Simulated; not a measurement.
# A two-dimensional sheet of HfS₂ of the 1T type: a line through a two-coordinate scan

One line of a two-coordinate grid on a two-dimensional sheet of HfS₂ of the 1T type (3 atoms in the cell): thickness: height of S2 above S3, all heights scaled alike is varied, at lattice constant a of the sheet (both vectors scaled alike) = 3.474 Å.

Program: an electronic-structure code. Level of theory: DFT PBE+D3(BJ), scalar-relativistic, plane waves, PAW. These are calculated values, not measurements.

19 further runs of the same task are left out: 19 set aside as unsound or not needed. Runs told in other sessions of the task aren't counted.

## Step 1: The system as given

The structure is trigonal, space group P-3m1 (No. 164). The conventional cell has a = 3.474 Å, b = 3.474 Å, c = 32.000 Å, α = 90.00°, β = 90.00°, γ = 120.00°. Hf (site symmetry -3m) has 6 S at 2.41 Å in its first shell of neighbours. Around S (site symmetry 3m) lie 3 Hf at 2.41 Å.

As a file:

```
Hf S
1.0
     3.47400    0.00000    0.00000
    -1.73700    3.00857    0.00000
     0.00000    0.00000   32.00000
Hf S
1 2
Direct
  0.00000 0.00000 0.50000
  0.33333 0.66667 0.54194
  0.66667 0.33333 0.45806
```

This is the geometry of the first run shown, built on a cell relaxed beforehand with the same method.

## Step 2: The scan

Atoms count from 1 in the order of the input.

The lattice constant and the thickness of a sheet are varied, nothing relaxed.

The axes are (1) lattice constant a of the sheet (both vectors scaled alike): 7 values from 3.401 to 3.836 Å; (2) thickness: height of S2 above S3, all heights scaled alike: 7 values from 2.684 to 3.138 Å.

Nothing else is relaxed. Points are written as (first, second).

## Step 3: The run at (3.474 Å, 2.684 Å)

The sheet is isolated along c: the input cuts the Coulomb interaction between periodic copies.

input.yaml

```yaml
crystal:
  lattice:
    - [3.474, 0.0, 0.0]
    - [-1.737, 3.0085722527, 0.0]
    - [0.0, 0.0, 32.0]
  atoms:
    - { symbol: Hf, position: [0.0, 0.0, 0.5] }
    - { symbol: S, position: [0.3333333333, 0.6666666667, 0.5419375] }
    - { symbol: S, position: [0.6666666667, 0.3333333333, 0.4580625] }
  periodic: [true, true, false]
basis:
  ecutwfc: 420
kpoints:
  mp_grid: { grid: [9, 9, 1] }
hamiltonian:
  xc: pbe
  pseudopotentials: { kind: paw, paw: { folder: soft_1 } }
  dispersion: d3bj
scf:
  occupations: { method: gaussian, width: 0.02 }
output:
  forces: true
  stress: true
  eigenvalues: true
```

Command:

```
> dft run input.yaml --threads 1 --pin off --max-ram 3072MiB --backend cpu --events-out ev --progress --plain --runs-dir out
```

The log of the run, shortened:

```text
Warning: RAYON_NUM_THREADS=1 ignored (pool sized by the plan → 1); use --threads N
[...]
Pseudopotentials: kind: paw
Pseudopotential: Hf, paw, valence charge 26, recommended cutoff 420 eV (normal), <dir>
Pseudopotential: S, paw, valence charge 6, recommended cutoff 420 eV (normal), <dir>
Functional definition: PBE
[...]
Crystal: 3 atoms, lattice volume = 334.457 Å³
Basis set: ecut = 420 eV, 6509 PW (Γ), exchange–correlation on 48×48×432 points (8 copies of the dense FFT grid, shifted against one another)
Bands: 23, of which v1, the nominal top of the filled ones, is band 19 counted from 1 (18 counted from 0)
Symmetry: 12 space group operations
Space group: P-3m1 (ITA 164), of the structure as read, at distance tolerance 6.9e-5 Å
k-points: 12 of 81
[...]
SCF iter   1: F=—  HF=-17531.992588 eV  |F-HF|=—  |Δ(HF+E_count)|=         —  Δρ=2.32e-2  dr2=2.58e0  ethr=3.10e-3  ⟨swp⟩=20.0  Hψ=2577  notcnv=0
[...]
SCF iter   9: F=-17531.151626 eV  HF=-17531.151626 eV  |F-HF|=3.35e-9  |Δ(HF+E_count)|=   1.67e-7  Δρ=1.53e-6  dr2=5.24e-9  ethr=2.63e-10  ⟨swp⟩=13.2  Hψ=1959  notcnv=0
[...]
SCF converged after 9 iterations
Free energy (F): -17531.151626 eV
[...]
E sigma→0 (E₀):  -17531.151626 eV
Fermi energy:    -5.451026 eV
[...]
--- Forces (eV/Å), atoms counted from 1 ---
  atom   1  Hf     0.00000000    -0.00000000     0.00000000
  atom   2  S      0.00000000     0.00000000     2.66072459
  atom   3  S      0.00000000     0.00000000    -2.66072459
[...]
--- 2D stress c σ (N/m, compression-positive) ---
       11.725182       0.000000       0.000000
        0.000000      11.725182       0.000000
        0.000000       0.000000       0.000000
  P = ½ c Tr σ = 11.7252 N/m
--- Band table (eV; the first three rows and the last of 12) ---
  k-point 0: bands = ["-67.5474", "-36.3652", "-36.1823", "-36.1823", "-19.8021", "-18.1389", "-17.4427", "-17.4403", "-17.4403", "-17.4108", "-17.4108", "-17.3942", "-17.1208", "-10.7980", "-9.4330", "-9.4330", "-7.1809", "-6.0517", "-6.0517", "-4.1380", "-4.1380", "-2.9855", "-0.5894"]
[...]
```

It took 5.8 s on 1 thread of Arm Neoverse V2, shared host; peak memory 0.48 GiB.

This gives gap on the mesh 1.20 eV; ionisation potential 6.05 eV; electron affinity 4.85 eV.

## Step 4: Point (3.474 Å, 2.760 Å)

Changes to input.yaml since step 3:

```diff
@@ -7,4 +7,4 @@
     - { symbol: Hf, position: [0.0, 0.0, 0.5] }
-    - { symbol: S, position: [0.3333333333, 0.6666666667, 0.5419375] }
-    - { symbol: S, position: [0.6666666667, 0.3333333333, 0.4580625] }
+    - { symbol: S, position: [0.3333333333, 0.6666666667, 0.543125] }
+    - { symbol: S, position: [0.6666666667, 0.3333333333, 0.456875] }
   periodic: [true, true, false]
```

Command:

```
> dft run input.yaml --threads 1 --pin off --max-ram 3072MiB --backend cpu --events-out ev --progress --plain --runs-dir out
```

The log of the run, shortened:

```text
Warning: RAYON_NUM_THREADS=1 ignored (pool sized by the plan → 1); use --threads N
[...]
[... 4 set-up lines as earlier in the session ...]
[...]
Crystal: 3 atoms, lattice volume = 334.457 Å³
Basis set: ecut = 420 eV, 6509 PW (Γ), exchange–correlation on 48×48×432 points (8 copies of the dense FFT grid, shifted against one another)
Bands: 23, of which v1, the nominal top of the filled ones, is band 19 counted from 1 (18 counted from 0)
[... 2 set-up lines as earlier in the session ...]
k-points: 12 of 81
[...]
SCF iter   1: F=—  HF=-17532.151239 eV  |F-HF|=—  |Δ(HF+E_count)|=         —  Δρ=2.31e-2  dr2=2.54e0  ethr=3.10e-3  ⟨swp⟩=20.5  Hψ=2552  notcnv=0
[...]
SCF iter   9: F=-17531.330512 eV  HF=-17531.330512 eV  |F-HF|=1.86e-9  |Δ(HF+E_count)|=   8.03e-8  Δρ=9.70e-7  dr2=2.20e-9  ethr=2.63e-10  ⟨swp⟩=13.1  Hψ=1860  notcnv=0
[...]
SCF converged after 9 iterations
Free energy (F): -17531.330512 eV
[...]
E sigma→0 (E₀):  -17531.330512 eV
Fermi energy:    -5.502100 eV
[...]
--- Forces (eV/Å), atoms counted from 1 ---
  atom   1  Hf     0.00000000     0.00000000     0.00000000
  atom   2  S     -0.00000000    -0.00000000     2.04983218
  atom   3  S      0.00000000     0.00000000    -2.04983218
[...]
--- 2D stress c σ (N/m, compression-positive) ---
        9.895592       0.000000       0.000000
        0.000000       9.895592       0.000000
        0.000000       0.000000       0.000000
  P = ½ c Tr σ = 9.8956 N/m
--- Band table (eV; the first three rows and the last of 12) ---
  k-point 0: bands = ["-67.6274", "-36.4192", "-36.2400", "-36.2400", "-19.7008", "-18.1663", "-17.5295", "-17.5228", "-17.5228", "-17.4965", "-17.4965", "-17.4820", "-17.2194", "-10.7864", "-9.2427", "-9.2427", "-7.2353", "-6.0444", "-6.0444", "-4.1050", "-4.1050", "-3.1496", "-0.6140"]
[...]
```

Wall time 5.9 s (1 thread of Arm Neoverse V2, shared host); peak memory 0.48 GiB.

Read from this run: gap on the mesh 1.09 eV; ionisation potential 6.04 eV; electron affinity 4.96 eV.

## Step 5: Point (3.474 Å, 2.835 Å)

Changes to input.yaml since step 4:

```diff
@@ -7,4 +7,4 @@
     - { symbol: Hf, position: [0.0, 0.0, 0.5] }
-    - { symbol: S, position: [0.3333333333, 0.6666666667, 0.543125] }
-    - { symbol: S, position: [0.6666666667, 0.3333333333, 0.456875] }
+    - { symbol: S, position: [0.3333333333, 0.6666666667, 0.544296875] }
+    - { symbol: S, position: [0.6666666667, 0.3333333333, 0.455703125] }
   periodic: [true, true, false]
```

Command:

```
> dft run input.yaml --threads 1 --pin off --max-ram 3072MiB --backend cpu --events-out ev --progress --plain --runs-dir out
```

The log of the run, shortened:

```text
Warning: RAYON_NUM_THREADS=1 ignored (pool sized by the plan → 1); use --threads N
[...]
[... 4 set-up lines as earlier in the session ...]
[...]
Crystal: 3 atoms, lattice volume = 334.457 Å³
Basis set: ecut = 420 eV, 6509 PW (Γ), exchange–correlation on 48×48×432 points (8 copies of the dense FFT grid, shifted against one another)
Bands: 23, of which v1, the nominal top of the filled ones, is band 19 counted from 1 (18 counted from 0)
[... 2 set-up lines as earlier in the session ...]
k-points: 12 of 81
[...]
SCF iter   1: F=—  HF=-17532.267305 eV  |F-HF|=—  |Δ(HF+E_count)|=         —  Δρ=2.29e-2  dr2=2.51e0  ethr=3.10e-3  ⟨swp⟩=19.9  Hψ=2552  notcnv=0
[...]
SCF iter   9: F=-17531.462221 eV  HF=-17531.462221 eV  |F-HF|=2.08e-8  |Δ(HF+E_count)|=   8.30e-8  Δρ=2.82e-6  dr2=3.10e-8  ethr=2.63e-10  ⟨swp⟩=13.1  Hψ=1859  notcnv=0
[...]
SCF converged after 9 iterations
Free energy (F): -17531.462221 eV
[...]
E sigma→0 (E₀):  -17531.462221 eV
Fermi energy:    -5.544310 eV
[...]
--- Forces (eV/Å), atoms counted from 1 ---
  atom   1  Hf    -0.00000000     0.00000000     0.00000000
  atom   2  S      0.00000000    -0.00000000     1.46570044
  atom   3  S      0.00000000     0.00000000    -1.46570044
[...]
--- 2D stress c σ (N/m, compression-positive) ---
        8.256472      -0.000000       0.000000
       -0.000000       8.256472       0.000000
        0.000000       0.000000       0.000000
  P = ½ c Tr σ = 8.2565 N/m
--- Band table (eV; the first three rows and the last of 12) ---
  k-point 0: bands = ["-67.7065", "-36.4718", "-36.2993", "-36.2993", "-19.6030", "-18.1895", "-17.6150", "-17.6042", "-17.6042", "-17.5806", "-17.5806", "-17.5688", "-17.3131", "-10.7743", "-9.0576", "-9.0576", "-7.2883", "-6.0293", "-6.0293", "-4.0739", "-4.0739", "-3.3072", "-0.6429"]
[...]
```

It took 5.9 s on 1 thread of Arm Neoverse V2, shared host; peak memory 0.48 GiB.

Read from this run: gap on the mesh 0.97 eV; ionisation potential 6.03 eV; electron affinity 5.06 eV.

## Step 6: The run at (3.474 Å, 2.911 Å)

Changes to input.yaml since step 5:

```diff
@@ -7,4 +7,4 @@
     - { symbol: Hf, position: [0.0, 0.0, 0.5] }
-    - { symbol: S, position: [0.3333333333, 0.6666666667, 0.544296875] }
-    - { symbol: S, position: [0.6666666667, 0.3333333333, 0.455703125] }
+    - { symbol: S, position: [0.3333333333, 0.6666666667, 0.545484375] }
+    - { symbol: S, position: [0.6666666667, 0.3333333333, 0.454515625] }
   periodic: [true, true, false]
```

Command:

```
> dft run input.yaml --threads 1 --pin off --max-ram 3072MiB --backend cpu --events-out ev --progress --plain --runs-dir out
```

The log of the run, shortened:

```text
[...]
SCF converged after 8 iterations
Free energy (F): -17531.551752 eV
[...]
E sigma→0 (E₀):  -17531.551752 eV
Fermi energy:    -5.579646 eV
[...]
--- Forces (eV/Å), atoms counted from 1 ---
  atom   1  Hf     0.00000000     0.00000000     0.00000000
  atom   2  S     -0.00000000    -0.00000000     0.89408430
  atom   3  S     -0.00000000     0.00000000    -0.89408430
[...]
--- 2D stress c σ (N/m, compression-positive) ---
        6.756557       0.000000       0.000000
        0.000000       6.756557       0.000000
        0.000000       0.000000       0.000000
  P = ½ c Tr σ = 6.7566 N/m
--- Band table (eV; the first three rows and the last of 12) ---
  k-point 0: bands = ["-67.7867", "-36.5245", "-36.3615", "-36.3615", "-19.5059", "-18.2099", "-17.7016", "-17.6868", "-17.6868", "-17.6658", "-17.6658", "-17.6570", "-17.4040", "-10.7623", "-8.8730", "-8.8730", "-7.3409", "-6.0066", "-6.0066", "-4.0445", "-4.0445", "-3.4632", "-0.6775"]
[...]
```

It took 6.1 s on 1 thread of Arm Neoverse V2, shared host; peak memory 0.48 GiB.

From the log: gap on the mesh 0.85 eV; ionisation potential 6.01 eV; electron affinity 5.15 eV.

## Step 7: Point (3.474 Å, 2.987 Å)

Changes to input.yaml since step 6:

```diff
@@ -7,4 +7,4 @@
     - { symbol: Hf, position: [0.0, 0.0, 0.5] }
-    - { symbol: S, position: [0.3333333333, 0.6666666667, 0.545484375] }
-    - { symbol: S, position: [0.6666666667, 0.3333333333, 0.454515625] }
+    - { symbol: S, position: [0.3333333333, 0.6666666667, 0.546671875] }
+    - { symbol: S, position: [0.6666666667, 0.3333333333, 0.453328125] }
   periodic: [true, true, false]
```

Command:

```
> dft run input.yaml --threads 1 --pin off --max-ram 3072MiB --backend cpu --events-out ev --progress --plain --runs-dir out
```

The log of the run, shortened:

```text
[...]
SCF converged after 9 iterations
Free energy (F): -17531.598660 eV
[...]
E sigma→0 (E₀):  -17531.598660 eV
Fermi energy:    -5.608104 eV
[...]
--- Forces (eV/Å), atoms counted from 1 ---
  atom   1  Hf    -0.00000000     0.00000000     0.00000000
  atom   2  S     -0.00000000    -0.00000000     0.34417707
  atom   3  S      0.00000000     0.00000000    -0.34417707
[...]
--- 2D stress c σ (N/m, compression-positive) ---
        5.410785       0.000000       0.000000
        0.000000       5.410785       0.000000
        0.000000       0.000000       0.000000
  P = ½ c Tr σ = 5.4108 N/m
--- Band table (eV; the first three rows and the last of 12) ---
  k-point 0: bands = ["-67.8667", "-36.5764", "-36.4253", "-36.4253", "-19.4104", "-18.2278", "-17.7873", "-17.7688", "-17.7688", "-17.7499", "-17.7499", "-17.7444", "-17.4897", "-10.7507", "-8.6913", "-8.6913", "-7.3919", "-5.9771", "-5.9771", "-4.0176", "-4.0176", "-3.6158", "-0.7182"]
[...]
```

Wall time 5.9 s (1 thread of Arm Neoverse V2, shared host); peak memory 0.48 GiB.

From the log: gap on the mesh 0.74 eV; ionisation potential 5.98 eV; electron affinity 5.24 eV.

## Step 8: The run at (3.474 Å, 3.138 Å)

Changes to input.yaml since step 7:

```diff
@@ -7,4 +7,4 @@
     - { symbol: Hf, position: [0.0, 0.0, 0.5] }
-    - { symbol: S, position: [0.3333333333, 0.6666666667, 0.546671875] }
-    - { symbol: S, position: [0.6666666667, 0.3333333333, 0.453328125] }
+    - { symbol: S, position: [0.3333333333, 0.6666666667, 0.54903125] }
+    - { symbol: S, position: [0.6666666667, 0.3333333333, 0.45096875] }
   periodic: [true, true, false]
```

Command:

```
> dft run input.yaml --threads 1 --pin off --max-ram 3072MiB --backend cpu --events-out ev --progress --plain --runs-dir out
```

The log of the run, shortened:

```text
[...]
SCF converged after 10 iterations
Free energy (F): -17531.572221 eV
[...]
E sigma→0 (E₀):  -17531.572221 eV
Fermi energy:    -5.647724 eV
[...]
--- Forces (eV/Å), atoms counted from 1 ---
  atom   1  Hf     0.00000000    -0.00000000     0.00000000
  atom   2  S     -0.00000000    -0.00000000    -0.67844670
  atom   3  S     -0.00000000     0.00000000     0.67844670
[...]
--- 2D stress c σ (N/m, compression-positive) ---
        3.166093       0.000000       0.000000
        0.000000       3.166093       0.000000
        0.000000       0.000000       0.000000
  P = ½ c Tr σ = 3.1661 N/m
--- Band table (eV; the first three rows and the last of 12) ---
  k-point 0: bands = ["-68.0238", "-36.6783", "-36.5554", "-36.5554", "-19.2243", "-18.2613", "-17.9547", "-17.9297", "-17.9297", "-17.9158", "-17.9141", "-17.9141", "-17.6408", "-10.7313", "-8.3396", "-8.3396", "-7.4879", "-5.9014", "-5.9014", "-3.9733", "-3.9733", "-3.9121", "-0.8186"]
[...]
```

It took 6.3 s on 1 thread of Arm Neoverse V2, shared host; peak memory 0.48 GiB.

Read from this run: gap on the mesh 0.51 eV (a mesh can miss band crossings, so it may be none).

## Step 9: Results

| thickness: height of S2 above S3, all heights scaled alike (Å) | step | energy (meV/atom) | slope (meV/atom per Å) | band gap on the k-mesh (eV) |
| --- | --- | --- | --- | --- |
| 2.684 | 3 | 151 | −887 | 1.20 |
| 2.760 | 4 | 91 | −683 | 1.09 |
| 2.835 | 5 | 48 | −489 | 0.97 |
| 2.911 | 6 | 18 | −298 | 0.85 |
| 2.987 | 7 | 2.1 | −115 | 0.74 |
| 3.062 | – | 0 | 59 | 0.62 |
| 3.138 | 8 | 11 | 226 | 0.51 |

Energies count from the lowest point of the line. Rows without a step come from runs not printed here or follow by symmetry. Slopes come from the forces (and the stress, where the cell changes), not from differences of energies.

Of the points computed the energy is lowest at 3.062 Å. Energies and slopes round the minimum, fitted together, put the minimum at 3.0365 Å, with a curvature of about 2300 meV/atom per Å². The highest point computed, at 2.684 Å, lies 151 meV/atom above the lowest. This is one cut through a surface in two coordinates; the map's lowest point lies off it. Spin-orbit coupling is left out, which matters for the bands of Hf.

These are semilocal Kohn-Sham gaps, which aren't the measured quantity. Such gaps usually fall short of the measured ones.
